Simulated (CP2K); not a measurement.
# CH4O3Si (SMILES O[Si]1(O)CO1): AM1

Aim: the vertical singlet–triplet gap of CH4O3Si at AM1, from 2 runs. 

Program for the calculation: CP2K 2026.2.

1 further run of the same task is left out (set aside as unsound or not needed).

## (1) The system as given

The species is CH4O3Si (9 atoms), meant as a singlet with charge 0. As SMILES, `O[Si]1(O)CO1`. Geometry: relaxed at GFN2-xTB. This is one conformer, not always the lowest.

Bond lengths: O1–Si2 1.610 Å, Si2–O3 1.610 Å, Si2–C4 1.837 Å, Si2–O5 1.644 Å, C4–O5 1.499 Å, O1–H6 0.954 Å, O3–H7 0.954 Å, C4–H8 1.081 Å, C4–H9 1.081 Å. Some angles: O1–Si2–O3 106.1°, O1–Si2–C4 124.8°, O1–Si2–O5 120.5°, O3–Si2–C4 124.8°, O3–Si2–O5 120.5°, C4–Si2–O5 50.7°, Si2–C4–O5 58.0°, Si2–O5–C4 71.4°, Si2–O1–H6 118.9°, Si2–O3–H7 118.9°.

## (2) Energy and forces at AM1

File qs.inp:

```
&GLOBAL
   PROJECT qs
   RUN_TYPE ENERGY_FORCE
   PRINT_LEVEL MEDIUM
&END GLOBAL
&FORCE_EVAL
   METHOD QUICKSTEP
   &DFT
      &QS
         METHOD AM1
         EPS_DEFAULT 1.0E-10
         &SE
            &COULOMB
               CUTOFF [angstrom] 50
               RC_RANGE [angstrom] 0
            &END COULOMB
            &EXCHANGE
               CUTOFF [angstrom] 50
               RC_RANGE [angstrom] 0
            &END EXCHANGE
         &END SE
      &END QS
      &POISSON
         PERIODIC NONE
         POISSON_SOLVER ANALYTIC
      &END POISSON
      &SCF
         SCF_GUESS ATOMIC
         EPS_SCF 1.0E-06
         MAX_SCF 150
         ADDED_MOS 4
         &DIAGONALIZATION
            ALGORITHM STANDARD
         &END DIAGONALIZATION
         &MIXING
            METHOD DIRECT_P_MIXING
            ALPHA 0.4
         &END MIXING
      &END SCF
      &PRINT
         &MOMENTS
            PERIODIC F
            REFERENCE COM
            MAX_MOMENT 1
         &END MOMENTS
         &MO ON
            ENERGIES T
            OCCUPATION_NUMBERS T
            NDIGITS 6
            &EACH
               QS_SCF 0
            &END EACH
            ADD_LAST NUMERIC
         &END MO
         &HIRSHFELD OFF
         &END HIRSHFELD
      &END PRINT
   &END DFT
   &SUBSYS
      &CELL
         ABC 16.1 13.8 15.6
         PERIODIC NONE
      &END CELL
      &COORD
         O     -0.904830     0.240110    -1.714940
         Si     0.121800     0.065600    -0.487060
         O      1.572920    -0.163120    -1.146990
         C     -0.352210    -0.455270     1.209650
         O     -0.043510     0.972750     0.873670
         H     -1.723000     0.709620    -1.569740
         H      2.351180     0.021700    -0.626500
         H      0.356680    -0.836440     1.930630
         H     -1.379030    -0.554950     1.531280
      &END COORD
      &TOPOLOGY
         &CENTER_COORDINATES
         &END CENTER_COORDINATES
      &END TOPOLOGY
   &END SUBSYS
   &PRINT
      &FORCES ON
      &END FORCES
   &END PRINT
&END FORCE_EVAL
```

Run with:

```sh
$ OMP_NUM_THREADS=1 cp2k.psmp -i qs.inp -o qs.out
```

The program printed:

```text
CP2K| version string:                                       CP2K version 2026.2
[...]
 GLOBAL| Method name                                                        CP2K
[...]
 GLOBAL| Run type                                                   ENERGY_FORCE
[...]
                             - Atoms:                                          9
[...]
                             - Spherical basis functions:                     24
[...]
 Number of electrons:                                                         30
[...]
     1 P_Mix/Diag. 0.40E+00    0.0     0.78235143       -38.3639597385 -3.84E+01
[...]
    18 DIIS/Diag.  0.18E-06    0.0     0.00000032       -45.1582015787 -4.63E-12
  *** SCF run converged in    18 steps ***
  Core-core repulsion energy [eV]:                           2211.93481815596033
  Core Hamiltonian energy [eV]:                             -2075.29738958567759
  Two-electron integral energy [eV]:                        -2730.90917199869818
  Electronic energy [eV]:                                   -3440.75197558502623
  Total energy [eV]:                                        -1228.81715742906636
  Atomic reference energy [eV]:                              1222.59812303203353
  Heat of formation [kcal/mol]:                              -143.41435154368958
[...]
 SE_DIPOLE| Moment [Debye]          0.03944932       0.60560028       0.21109122
 SE_DIPOLE| Derivative [a.u.]       0.00000000       0.00000000       0.00000000
 ENERGY| Total FORCE_EVAL ( QS ) energy [hartree]            -45.158201578674948
 FORCES| Atomic forces [hartree/bohr]
 FORCES|   Atom     x               y               z               |f|
 FORCES|      1 -6.22933674E-02  1.07018573E-02 -6.62492159E-02   9.15639229E-02
 FORCES|      2 -1.67161366E-02 -4.66713793E-02  4.12781851E-02   6.45099638E-02
 FORCES|      3  8.41270504E-02 -1.32402088E-02 -3.23162582E-02   9.10878932E-02
 FORCES|      4  1.46976098E-02  3.48641243E-02 -3.94772077E-02   5.46806805E-02
 FORCES|      5 -1.58481509E-02  2.21973848E-02  8.47675654E-02   8.90473353E-02
 FORCES|      6  1.06276755E-04 -1.48736205E-03 -3.81776631E-03   4.09864370E-03
 FORCES|      7  1.14613119E-03 -1.58806084E-03 -3.61701544E-03   4.11319275E-03
 FORCES|      8  8.88730488E-03 -4.24368112E-03  1.23575521E-02   1.58019654E-02
 FORCES|      9 -1.41067182E-02 -5.32674280E-04  7.07416100E-03   1.57900917E-02
 FORCES| Sum    -4.30211422E-16 -7.21644966E-16  5.96744876E-16
 FORCES| Total atomic force                                       1.03051335E-15
[...]
```

Run time: 0.26 s. Hardware: 1 thread of Arm Neoverse V1, shared host.

## (3) The triplet, same level

File calc.inp:

```
&FORCE_EVAL
  METHOD QS
  &DFT
    CHARGE 0
    MULTIPLICITY 3
    UNRESTRICTED_KOHN_SHAM T
    ! Quickstep
    &QS
      METHOD AM1
      EPS_DEFAULT 1.0E-10
      &SE
        &COULOMB
          CUTOFF [angstrom] 50
          RC_RANGE [angstrom] 0
        &END COULOMB
        &EXCHANGE
          CUTOFF [angstrom] 50
          RC_RANGE [angstrom] 0
        &END EXCHANGE
      &END SE
    &END QS
    &POISSON
      PERIODIC NONE
      POISSON_SOLVER ANALYTIC
    &END POISSON
    &SCF
      SCF_GUESS ATOMIC
      EPS_SCF 1.0E-06
      MAX_SCF 150
      &DIAGONALIZATION
        ALGORITHM STANDARD
      &END DIAGONALIZATION
      &MIXING
        METHOD DIRECT_P_MIXING
        ALPHA 0.4
      &END MIXING
    &END SCF
    &PRINT
      &MOMENTS
        PERIODIC F
        REFERENCE COM
        MAX_MOMENT 1
      &END MOMENTS
      &MO ON
        ENERGIES T
        OCCUPATION_NUMBERS T
        NDIGITS 6
        &EACH
          QS_SCF 0
        &END EACH
        ADD_LAST NUMERIC
      &END MO
      &HIRSHFELD OFF
      &END HIRSHFELD
    &END PRINT
  &END DFT
  ! atoms, cell and kinds
  &SUBSYS
    &CELL
      ABC [angstrom] 16.1 13.8 15.6
      PERIODIC NONE
    &END CELL
    &COORD
      O     -0.904830     0.240110    -1.714940
      Si     0.121800     0.065600    -0.487060
      O      1.572920    -0.163120    -1.146990
      C     -0.352210    -0.455270     1.209650
      O     -0.043510     0.972750     0.873670
      H     -1.723000     0.709620    -1.569740
      H      2.351180     0.021700    -0.626500
      H      0.356680    -0.836440     1.930630
      H     -1.379030    -0.554950     1.531280
    &END COORD
    &TOPOLOGY
      &CENTER_COORDINATES
      &END CENTER_COORDINATES
    &END TOPOLOGY
  &END SUBSYS
  ! extra output
  &PRINT
    &FORCES ON
    &END FORCES
  &END PRINT
&END FORCE_EVAL
&GLOBAL
  PROJECT_NAME calc
  RUN_TYPE ENERGY_FORCE
  PRINT_LEVEL MEDIUM
&END GLOBAL
```

Run with:

```sh
$ OMP_NUM_THREADS=1 cp2k.psmp -i calc.inp > calc.out 2>&1
```

The program printed:

```text
CP2K| version string:                                       CP2K version 2026.2
[...]
 GLOBAL| Method name                                                        CP2K
[...]
 GLOBAL| Run type                                                   ENERGY_FORCE
[...]
                             - Atoms:                                          9
[...]
                             - Spherical basis functions:                     24
[...]
 Number of electrons:                                                         16
[...]
     1 P_Mix/Diag. 0.40E+00    0.0     0.39592904       -38.3639597385 -3.84E+01
[...]
    28 DIIS/Diag.  0.11E-06    0.0     0.00000034       -45.0607712478 -9.45E-13
  *** SCF run converged in    28 steps ***
  Core-core repulsion energy [eV]:                           2211.93481815596033
  Core Hamiltonian energy [eV]:                             -2061.10413296814431
  Two-electron integral energy [eV]:                        -2753.99325696898859
  Electronic energy [eV]:                                   -3438.10076145263838
  Total energy [eV]:                                        -1226.16594329667828
  Atomic reference energy [eV]:                              1222.59812303203353
  Heat of formation [kcal/mol]:                               -82.27589638716088
[...]
 SE_DIPOLE| Moment [Debye]          0.53032912      -0.09804489      -2.42021883
 SE_DIPOLE| Derivative [a.u.]       0.00000000       0.00000000       0.00000000
 ENERGY| Total FORCE_EVAL ( QS ) energy [hartree]            -45.060771247811616
 FORCES| Atomic forces [hartree/bohr]
 FORCES|   Atom     x               y               z               |f|
 FORCES|      1 -6.90322127E-02  1.95373321E-02 -7.31370154E-02   1.02450850E-01
 FORCES|      2  3.92242007E-03 -3.73703808E-02 -4.20808269E-02   5.64156603E-02
 FORCES|      3  9.55724969E-02 -7.29748408E-03 -3.52844567E-02   1.02138868E-01
 FORCES|      4 -4.66193738E-03  9.04287634E-02  8.40280469E-02   1.23530594E-01
 FORCES|      5 -2.59818448E-02 -4.13748479E-02  8.40047537E-02   9.71788709E-02
 FORCES|      6  1.56358005E-03 -9.96353776E-04 -5.13977509E-03   5.46395383E-03
 FORCES|      7  5.50508439E-04 -8.00329993E-04 -5.28444131E-03   5.37297940E-03
 FORCES|      8  1.62811819E-02 -1.38494357E-02  4.18748595E-04   2.13789407E-02
 FORCES|      9 -1.82141925E-02 -8.27726326E-03 -7.52503375E-03   2.13751264E-02
 FORCES| Sum    -3.88578059E-16 -1.30451205E-15 -6.66133815E-16
 FORCES| Total atomic force                                       1.51541376E-15
[...]
```

Wall time 0.32 s (1 thread of Arm Neoverse V1, shared host).

## (4) Summary of results

Level: AM1.

| quantity | value |
| --- | --- |
| singlet: total energy | -45.15820 Eh |
| singlet: dipole moment | 0.64 D |
| singlet: HOMO energy | -9.69 eV |
| singlet: LUMO energy | 0.65 eV |
| singlet: HOMO–LUMO gap | 10.35 eV |
| singlet: heat of formation at this unrelaxed shape | -143.4 kcal/mol |
| singlet: largest force on an atom | 4.708 eV/Å |
| triplet: total energy | -45.06077 Eh |
| triplet: dipole moment | 2.48 D |
| triplet: HOMO energy (highest over α and β) | -6.86 eV |
| triplet: heat of formation at this unrelaxed shape | -82.3 kcal/mol |
| triplet: largest force on an atom | 6.352 eV/Å |
| vertical energy of the triplet above the singlet | 2.651 eV |

**Reading.** At this shape the triplet lies 2.65 eV (61 kcal/mol) above the singlet. The largest force (singlet) is 4.71 eV/Å: the shape isn't a stationary point for this species at this level.
